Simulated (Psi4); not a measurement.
**HSE06/def2-SVP (core potential) run of C3H7I (SMILES CCCI)**

Aim: the energy change on altering one bond length of C3H7I at HSE06/def2-SVP (core potential), from 2 runs. 

The results are computed with Psi4 1.11.

### Step 1. Starting point

The species is C3H7I (11 atoms), meant as a singlet with charge 0. As SMILES, `CCCI`. Geometry: relaxed at PBE0-D4/def2-TZVP. This is one conformer, not always the lowest.

Bond lengths: C1–C2 1.517 Å, C2–C3 1.510 Å, C3–I4 2.153 Å, C1–H5 1.092 Å, C1–H6 1.092 Å, C1–H7 1.094 Å, C2–H8 1.094 Å, C2–H9 1.098 Å, C3–H10 1.089 Å, C3–H11 1.087 Å. Some angles: C1–C2–C3 114.5°, C2–C3–I4 113.1°, C1–C2–H8 110.4°, C1–C2–H9 109.5°, C3–C2–H8 109.5°, C3–C2–H9 106.4°, C2–C1–H5 110.9°, C2–C1–H6 111.1°, C2–C1–H7 111.1°, C2–C3–H10 112.4°.

### Step 2. Energy and gradient at HSE06/def2-SVP (core potential)

c3h7i.xyz

```xyz
11
C3H7I
C     -0.125200     1.299500    -0.133500
C      0.263600    -0.096100    -0.582400
C      0.133400    -1.155500     0.486200
I     -1.903200    -1.498100     1.094200
H      0.037200     2.024800    -0.933000
H     -1.178800     1.342200     0.150800
H      0.467000     1.614400     0.730200
H     -0.318100    -0.389200    -1.461100
H      1.316300    -0.099900    -0.895100
H      0.654300    -0.885400     1.403800
H      0.478900    -2.129600     0.148100
```

calc.py

```python
import psi4

psi4.set_memory('1600 MB')
psi4.set_num_threads(1)
psi4.core.set_output_file('output.dat', False)

with open('c3h7i.xyz') as f:
    atoms = ''.join(f.readlines()[2:])
m = psi4.geometry('0 1\n' + atoms + 'symmetry c1\nno_reorient\nno_com')

psi4.set_options({
    'basis': 'def2-SVP',
    'puream': True,
    'e_convergence': 1e-09,
    'd_convergence': 1e-08,
    'scf_type': 'pk',
    'dft_radial_points': 99,
    'dft_spherical_points': 590,
})

e, wfn = psi4.gradient('HSE06', return_wfn=True)
psi4.oeprop(wfn, 'QUADRUPOLE', 'MULLIKEN_CHARGES', 'DIPOLE', title='HSE06')
print('gradient / Eh bohr^-1')
print(e.np.round(6))
print(f'energy = {wfn.energy():.10f} Eh')
for k, v in sorted(psi4.core.scalar_variables().items()):
    print(f'{k:45s} {v:18.10f}')
```

Command:

```sh
$ python calc.py
```

output.dat:

```text
[...]
    !!!  WARNING: ECP capability is in beta. Please check occupations closely.  !!!
[...]
  Running in c1 symmetry.
[...]
  Nuclear repulsion =  189.033418188228637
[...]
  Multiplicity = 1
[...]
  Nalpha       = 25
  Nbeta        = 25
[...]
    Number of basis functions: 103
[...]
   @RKS iter   1:  -415.64048963825854   -2.73407e+00   7.92213e-03 ADIIS/DIIS
[...]
   @RKS iter  13:  -416.02299301797700    3.48734e-10   1.73740e-09 DIIS
[...]
  @RKS Final Energy:  -416.02299301797700
   => Energetics <=
    Nuclear Repulsion Energy =            189.0334181882286373
    One-Electron Energy =               -1051.7888105791482758
    Two-Electron Energy =                 478.6857969289065977
    DFT Exchange-Correlation Energy =     -31.9533975559639600
    Empirical Dispersion Energy =           0.0000000000000000
    VV10 Nonlocal Energy =                  0.0000000000000000
    Total Energy =                       -416.0229930179770008
[...]
  -Total Gradient:
     Atom            X                  Y                   Z
    ------   -----------------  -----------------  -----------------
       1       -0.001939808785     0.003581657107     0.002101383834
       2        0.000792013054    -0.002113096393    -0.004933696981
       3        0.001700072248    -0.003112797457     0.003755244804
       4        0.005872115144     0.001773296982    -0.002298613184
       5       -0.000700125349    -0.004047053633     0.003992299576
       6        0.005605166782    -0.000461840636    -0.001532765679
       7       -0.002884836624    -0.001917629373    -0.004354807297
       8        0.002663835969     0.001670566836     0.004841637469
       9       -0.004872514224     0.000220087355     0.001726639711
      10       -0.003594500867    -0.001309441110    -0.005159105721
      11       -0.002638388793     0.005715369127     0.001859968807
[...]
 Multipole Moments:
 ------------------------------------------------------------------------------------
     Multipole            Electronic (a.u.)      Nuclear  (a.u.)        Total (a.u.)
 ------------------------------------------------------------------------------------
 L = 1.  Multiply by 2.5417464519 to convert [e a0] to [Debye]
 Dipole X            :         84.7670631          -84.0784507            0.6886124
 Dipole Y            :         67.6521662          -67.4401680            0.2119982
 Dipole Z            :        -47.7514195           47.4708651           -0.2805544
 Magnitude           :                                                    0.7732018
 L = 2.  Multiply by 1.3450342976 to convert [e a0^2] to [Debye ang]
 Quadrupole XX       :       -376.0252617          340.2236263          -35.8016354
 Quadrupole XY       :       -240.3980462          238.7854818           -1.6125644
[...]
```

Standard output:

```text
gradient / Eh bohr^-1
[[-0.00194   0.003582  0.002101]
 [ 0.000792 -0.002113 -0.004934]
 [ 0.0017   -0.003113  0.003755]
 [ 0.005872  0.001773 -0.002299]
 [-0.0007   -0.004047  0.003992]
 [ 0.005605 -0.000462 -0.001533]
 [-0.002885 -0.001918 -0.004355]
 [ 0.002664  0.001671  0.004842]
 [-0.004873  0.00022   0.001727]
 [-0.003595 -0.001309 -0.005159]
 [-0.002638  0.005715  0.00186 ]]
energy = -416.0229930180 Eh
CURRENT ENERGY                                   -416.0229930180
CURRENT REFERENCE ENERGY                         -416.0229930180
DD SOLVATION ENERGY                                 0.0000000000
DFT FUNCTIONAL TOTAL ENERGY                      -416.0229930180
DFT TOTAL ENERGY                                 -416.0229930180
DFT VV10 ENERGY                                     0.0000000000
DFT XC ENERGY                                     -31.9533975560
GRID ELECTRONS ALPHA                               25.0000000737
GRID ELECTRONS BETA                                25.0000000737
GRID ELECTRONS TOTAL                               50.0000001473
NUCLEAR REPULSION ENERGY                          189.0334181882
ONE-ELECTRON ENERGY                             -1051.7888105791
PCM POLARIZATION ENERGY                             0.0000000000
PE ENERGY                                           0.0000000000
SCF ITERATION ENERGY                             -416.0229930180
SCF ITERATIONS                                     13.0000000000
SCF TOTAL ENERGY                                 -416.0229930180
TWO-ELECTRON ENERGY                               478.6857969289
XC GRID RADIAL POINTS                              99.0000000000
XC GRID SPHERICAL POINTS                          590.0000000000
XC GRID TOTAL POINTS                           597715.0000000000
```

Wall time 44 s (1 thread of AMD EPYC 9R45 (Zen 5), shared host); peak memory 0.83 GiB.

### Step 3. The distorted shape: a single-point energy at HSE06/def2-SVP (core potential)

c3h7i.xyz

```xyz
11
C3H7I
C     -0.228854     1.591741    -0.032066
C      0.159946     0.196141    -0.480966
C      0.029746    -0.863259     0.587634
I     -2.006854    -1.205859     1.195634
H     -0.066454     2.317041    -0.831566
H     -1.282454     1.634441     0.252234
H      0.363346     1.906641     0.831634
H     -0.421754    -0.096959    -1.359666
H      1.212646     0.192341    -0.793666
H      0.550646    -0.593159     1.505234
H      0.478900    -2.129600     0.148100
```

calc.py

```python
import psi4

psi4.set_memory('1600 MB')
psi4.set_num_threads(1)
psi4.core.set_output_file('output.dat', False)

with open('c3h7i.xyz') as f:
    atoms = ''.join(f.readlines()[2:])
mol = psi4.geometry('0 1\n' + atoms + 'symmetry c1\nno_reorient\nno_com')

psi4.set_options({
    'puream': True,
    'e_convergence': 1e-09,
    'd_convergence': 1e-08,
    'scf_type': 'pk',
    'dft_radial_points': 99,
    'dft_spherical_points': 590,
})

energy_value, wavefunction = psi4.energy('hse06/def2-SVP', return_wfn=True)
psi4.oeprop(wavefunction, 'MULLIKEN_CHARGES', 'QUADRUPOLE', 'DIPOLE', title='HSE06')
print(f'hse06/def2-SVP energy: {energy_value:.10f} Eh')
for k, v in sorted(psi4.core.scalar_variables().items()):
    print(f'{k:45s} {v:18.10f}')
```

Command:

```sh
$ python calc.py
```

output.dat:

```text
[...]
    !!!  WARNING: ECP capability is in beta. Please check occupations closely.  !!!
[...]
  Running in c1 symmetry.
[...]
  Nuclear repulsion =  187.662966640516117
[...]
  Multiplicity = 1
[...]
  Nalpha       = 25
  Nbeta        = 25
[...]
    Number of basis functions: 103
[...]
   @RKS iter   1:  -415.58896668703596   -2.76990e+00   7.98579e-03 ADIIS/DIIS
[...]
   @RKS iter  13:  -415.98688513162983   -4.63274e-10   1.52539e-09 DIIS
[...]
  @RKS Final Energy:  -415.98688513162983
   => Energetics <=
    Nuclear Repulsion Energy =            187.6629666405161174
    One-Electron Energy =               -1049.0476626260990543
    Two-Electron Energy =                 477.2813037377488854
    DFT Exchange-Correlation Energy =     -31.8834928837957037
    Empirical Dispersion Energy =           0.0000000000000000
    VV10 Nonlocal Energy =                  0.0000000000000000
    Total Energy =                       -415.9868851316298333
[...]
 Multipole Moments:
 ------------------------------------------------------------------------------------
     Multipole            Electronic (a.u.)      Nuclear  (a.u.)        Total (a.u.)
 ------------------------------------------------------------------------------------
 L = 1.  Multiply by 2.5417464519 to convert [e a0] to [Debye]
 Dipole X            :         94.3052635          -93.6764566            0.6288069
 Dipole Y            :         40.6602420          -40.3796508            0.2805912
 Dipole Z            :        -57.1343294           56.8633066           -0.2710228
 Magnitude           :                                                    0.7399885
 L = 2.  Multiply by 1.3450342976 to convert [e a0^2] to [Debye ang]
 Quadrupole XX       :       -411.5175374          375.3963783          -36.1211591
 Quadrupole XY       :       -200.0669899          198.9741030           -1.0928869
[...]
  Mulliken Charges: (a.u.)
   Center  Symbol    Alpha    Beta     Spin     Total
       1     C     3.03916  3.03916  0.00000 -0.07833
       2     C     3.02413  3.02413  0.00000 -0.04825
       3     C     3.15459  3.15459  0.00000 -0.30918
       4     I    12.52104 12.52104  0.00000 -0.04208
       5     H     0.47582  0.47582  0.00000  0.04836
       6     H     0.47151  0.47151  0.00000  0.05699
       7     H     0.48005  0.48005  0.00000  0.03990
       8     H     0.47084  0.47084  0.00000  0.05832
       9     H     0.47329  0.47329  0.00000  0.05341
      10     H     0.44602  0.44602  0.00000  0.10797
      11     H     0.44355  0.44355  0.00000  0.11289
[...]
```

On the terminal:

```text
hse06/def2-SVP energy: -415.9868851316 Eh
CURRENT ENERGY                                   -415.9868851316
CURRENT REFERENCE ENERGY                         -415.9868851316
DD SOLVATION ENERGY                                 0.0000000000
DFT FUNCTIONAL TOTAL ENERGY                      -415.9868851316
DFT TOTAL ENERGY                                 -415.9868851316
DFT VV10 ENERGY                                     0.0000000000
DFT XC ENERGY                                     -31.8834928838
GRID ELECTRONS ALPHA                               25.0000003824
GRID ELECTRONS BETA                                25.0000003824
GRID ELECTRONS TOTAL                               50.0000007649
NUCLEAR REPULSION ENERGY                          187.6629666405
ONE-ELECTRON ENERGY                             -1049.0476626261
PCM POLARIZATION ENERGY                             0.0000000000
PE ENERGY                                           0.0000000000
SCF ITERATION ENERGY                             -415.9868851316
SCF ITERATIONS                                     13.0000000000
SCF TOTAL ENERGY                                 -415.9868851316
TWO-ELECTRON ENERGY                               477.2813037377
XC GRID RADIAL POINTS                              99.0000000000
XC GRID SPHERICAL POINTS                          590.0000000000
XC GRID TOTAL POINTS                           598374.0000000000
```

Wall time 35 s (1 thread of AMD EPYC 9R45 (Zen 5), shared host); peak memory 0.83 GiB.

### Step 4. Outcome

Level: HSE06/def2-SVP (core potential).

| quantity | value |
| --- | --- |
| first shape: total energy | -416.02299 Eh |
| first shape: dipole moment | 1.97 D |
| first shape: HOMO energy | -6.66 eV |
| first shape: LUMO energy | -0.85 eV |
| first shape: HOMO–LUMO gap | 5.81 eV |
| first shape: largest force on an atom | 0.338 eV/Å |
| distorted shape: total energy | -415.98689 Eh |
| distorted shape: dipole moment | 1.88 D |
| distorted shape: HOMO energy | -6.61 eV |
| distorted shape: LUMO energy | -0.96 eV |
| distorted shape: HOMO–LUMO gap | 5.65 eV |
| energy change with the C3–H11 bond stretched from 1.087 to 1.414 Å | 0.983 eV |

What this shows: With the C3–H11 bond stretched from 1.087 to 1.414 Å the energy rises by 0.98 eV (94.8 kJ/mol). The first shape isn't relaxed at this level, so the change isn't measured from a minimum. The largest force (first shape) is 0.34 eV/Å: the shape isn't a stationary point for this species at this level.
